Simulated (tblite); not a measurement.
# GeH3IO (SMILES [OH][GeH2][I]) at GFN2-xTB

What is the energy difference between two shapes of GeH3IO at GFN2-xTB? The job is set up through a Python script.

The results are computed with tblite 0.8.0.

16 further runs of the same task are left out: 16 set aside as unsound or not needed.

## Step 1: The molecule

The species is GeH3IO (6 atoms), meant as a singlet with charge 0. SMILES: `[OH][GeH2][I]`. Geometry: optimised at GFN2-xTB. This is one conformer, not always the lowest.

Bond lengths: O1–Ge2 1.725 Å, Ge2–I3 2.495 Å, O1–H4 0.955 Å, Ge2–H5 1.509 Å, Ge2–H6 1.494 Å. Angles: O1–Ge2–I3 109.3°, O1–Ge2–H5 110.9°, O1–Ge2–H6 103.0°, I3–Ge2–H5 107.6°, I3–Ge2–H6 110.5°, Ge2–O1–H4 121.4°, H5–Ge2–H6 115.4°.

## Step 2: The harmonic vibrations at GFN2-xTB

molecule.xyz reads:

```xyz
6

O     -0.499736    -1.289865     0.050637
Ge     0.412611     0.172612     0.118810
I     -1.144387     2.119489     0.021309
H     -1.147368    -1.440234    -0.635355
H      1.349654     0.278462    -1.058845
H      1.071425     0.095537     1.457444
```

calc.py reads:

```python
# GFN2-xTB harmonic vibrations
import json
import numpy as np
from tblite.interface import Calculator
from tblite.interface import symbols_to_numbers
from ase.data import atomic_masses

symbols = list(map(str, np.loadtxt("molecule.xyz", skiprows=2, usecols=0, dtype=str, ndmin=1)))
numbers = np.array(symbols_to_numbers(symbols))
positions = np.loadtxt("molecule.xyz", skiprows=2, usecols=(1, 2, 3), ndmin=2) / 0.52917721

calc = Calculator("GFN2-xTB", numbers, positions, charge=0, uhf=0)
calc.set("verbosity", 0)
calc.set("accuracy", 0.01)
result = calc.singlepoint()
h = 0.005  # bohr
n = positions.size
H, D = np.zeros((n, n)), np.zeros((n, 3))
for a in range(n):
    g, d = [], []
    for sign in (1, -1):
        x = positions.ravel().copy()
        x[a] += sign * h
        calc.update(x.reshape(-1, 3))
        y = calc.singlepoint()
        g.append(y.get('gradient').ravel())
        d.append(y.get('dipole'))
    H[a], D[a] = (g[0] - g[1]) / (2 * h), (d[0] - d[1]) / (2 * h)
mass = np.repeat(atomic_masses[numbers], 3)
H = (H + H.T) / 2 / np.sqrt(np.outer(mass, mass))
# project out translations and rotations
com = positions - atomic_masses[numbers] @ positions / atomic_masses[numbers].sum()
T = [np.tile(v, len(numbers)) for v in np.eye(3)] + [np.cross(com, v).ravel() for v in np.eye(3)]
U, sv, _ = np.linalg.svd((np.array(T) * np.sqrt(mass)).T)
Q = U[:, (sv > 1e-3 * sv.max()).sum():]
w, V = np.linalg.eigh(Q.T @ H @ Q)
freq = np.sign(w) * np.sqrt(np.abs(w)) * 5140.487
inten = (((Q @ V).T / np.sqrt(mass)) @ D) ** 2
inten = inten.sum(axis=1) * 974.88
print(f"E = {result.get('energy'):.8f} Eh, max gradient {np.abs(result.get('gradient')).max():.2e} Eh/bohr")
print("mode   frequency/cm^-1   IR/(km/mol)")
for i, (v, s) in enumerate(zip(freq, inten), 1):
    print(f"{i:4d} {v:14.2f} {s:14.3f}")
zpe = freq[freq > 0].sum() / 2 / 219474.63
print(f"imaginary modes: {(freq < -10).sum()}, zero-point energy {zpe:.6f} Eh = {zpe * 627.5095:.4f} kcal/mol")
out = {k: np.asarray(result.get(k)).tolist() for k in ("energy", "gradient", "charges", "dipole", "orbital-energies", "orbital-occupations")}
out.update(symbols=symbols, positions=(positions * 0.529177210903).tolist(), frequencies=freq.tolist(), intensities=inten.tolist(), zpe=zpe)
json.dump(out, open("results.json", "w"))
```

Launch:

```
$ python calc.py
```

What it wrote:

```text
E = -11.41317491 Eh, max gradient 6.98e-06 Eh/bohr
mode   frequency/cm^-1   IR/(km/mol)
   1         157.92         11.849
   2         236.31        154.811
   3         280.01         32.848
   4         467.45         72.239
   5         575.38        168.267
   6         595.91         46.614
   7         684.27        131.354
   8         761.05        546.878
   9         803.59        142.905
  10        1893.28        273.241
  11        2018.11        326.343
  12        3635.20         20.290
imaginary modes: 0, zero-point energy 0.027585 Eh = 17.3099 kcal/mol
```

It took 0.43 s on 1 thread of Intel Xeon at 2.70GHz, shared host.

## Step 3: The distorted shape: energy and gradient at GFN2-xTB

start.xyz reads:

```xyz
6
start geometry
O     -0.458546    -1.332134     0.200017
Ge     0.484954     0.163166     0.248517
I     -1.066446     2.142766     0.142917
H     -1.107500    -1.404700    -0.690900
H      1.418254     0.269366    -0.966683
H      1.194754     0.144866     1.601217
```

xtb_job.py reads:

```python
# GFN2-xTB energy and gradient
import json
import numpy as np
from tblite.interface import Calculator
from tblite.interface import symbols_to_numbers

symbols = list(map(str, np.loadtxt("start.xyz", skiprows=2, usecols=0, dtype=str, ndmin=1)))
numbers = np.array(symbols_to_numbers(symbols))
positions = np.loadtxt("start.xyz", skiprows=2, usecols=(1, 2, 3), ndmin=2) / 0.5291772

xtb = Calculator("GFN2-xTB", numbers, positions, charge=0, uhf=0)
xtb.set("verbosity", 0)
xtb.set("accuracy", 0.1)
xtb.add("spin-polarization", 1.0)
sp = xtb.singlepoint()

print(f"Energy: {sp.get('energy'):.8f} Eh")
eps = np.atleast_2d(sp.get("orbital-energies")) * 27.211386
occ = np.atleast_2d(sp.get("orbital-occupations"))
filled = occ.sum(axis=0) if eps.shape[0] == 1 else occ[0]
homo = np.nonzero(filled > 0.5)[0].max()
print(f"HOMO {eps[0, homo]:.4f} eV")
if homo + 1 < eps.shape[1]:
    print(f"LUMO {eps[0, homo + 1]:.4f} eV, gap {eps[0, homo + 1] - eps[0, homo]:.4f} eV")
mu = sp.get("dipole") * 2.541746
print(f"Dipole moment: {np.linalg.norm(mu):.4f} D, components " + " ".join(f"{c:.4f}" for c in mu))
q = sp.get("charges")
g = sp.get("gradient")
print("atom     charge      dE/dx        dE/dy        dE/dz   (Eh/bohr)")
for i, s in enumerate(symbols):
    print(f"{s:<2}{i + 1:<3} {q[i]:9.4f} {g[i, 0]:12.7f} {g[i, 1]:12.7f} {g[i, 2]:12.7f}")
print(f"gradient norm {np.linalg.norm(g):.6f} Eh/bohr")
out = {k: np.asarray(sp.get(k)).tolist() for k in ("energy", "gradient", "charges", "dipole", "orbital-energies", "orbital-occupations")}
out.update(symbols=symbols, positions=(positions * 0.529177210903).tolist())
json.dump(out, open("results.json", "w"))
```

Launch:

```
$ python xtb_job.py
```

What it wrote:

```text
Energy: -11.39891359 Eh
HOMO -11.6335 eV
LUMO -5.7344 eV, gap 5.8991 eV
Dipole moment: 4.4487 D, components 2.7778 -3.3170 -1.0353
atom     charge      dE/dx        dE/dy        dE/dz   (Eh/bohr)
O 1     -0.4409    0.0372416   -0.0070429    0.0615561
Ge2      0.2750    0.0014014    0.0038839   -0.0019003
I 3     -0.1242   -0.0028300    0.0047352   -0.0001768
H 4      0.3121   -0.0434940   -0.0038074   -0.0614769
H 5     -0.0201    0.0036275    0.0012016   -0.0048622
H 6     -0.0019    0.0040535    0.0010295    0.0068601
gradient norm 0.105191 Eh/bohr
```

Wall time 0.27 s (1 thread of Intel Xeon at 2.70GHz, shared host).

## Step 4: Outcome

At GFN2-xTB:

| quantity | value |
| --- | --- |
| first shape: total energy | -11.41317 Eh |
| first shape: dipole moment | 4.50 D |
| first shape: HOMO energy | -11.68 eV |
| first shape: LUMO energy | -5.50 eV |
| first shape: HOMO–LUMO gap | 6.17 eV |
| first shape: largest force on an atom | 0.001 eV/Å |
| first shape: lowest harmonic wavenumber | 158 cm⁻¹ |
| first shape: highest harmonic wavenumber | 3635 cm⁻¹ |
| first shape: zero-point energy | 72.4 kJ/mol |
| distorted shape: total energy | -11.39891 Eh |
| distorted shape: dipole moment | 4.45 D |
| distorted shape: HOMO energy | -11.63 eV |
| distorted shape: LUMO energy | -5.73 eV |
| distorted shape: HOMO–LUMO gap | 5.90 eV |
| distorted shape: largest force on an atom | 3.877 eV/Å |
| energy change with the atoms displaced | 0.388 eV |

In words: With the atoms displaced the energy rises by 0.39 eV (8.9 kcal/mol). All 12 modes (first shape) are real, so the shape is a minimum at this level. Mulliken charges (first shape) run from -0.46 on O1 to +0.32 on H4.
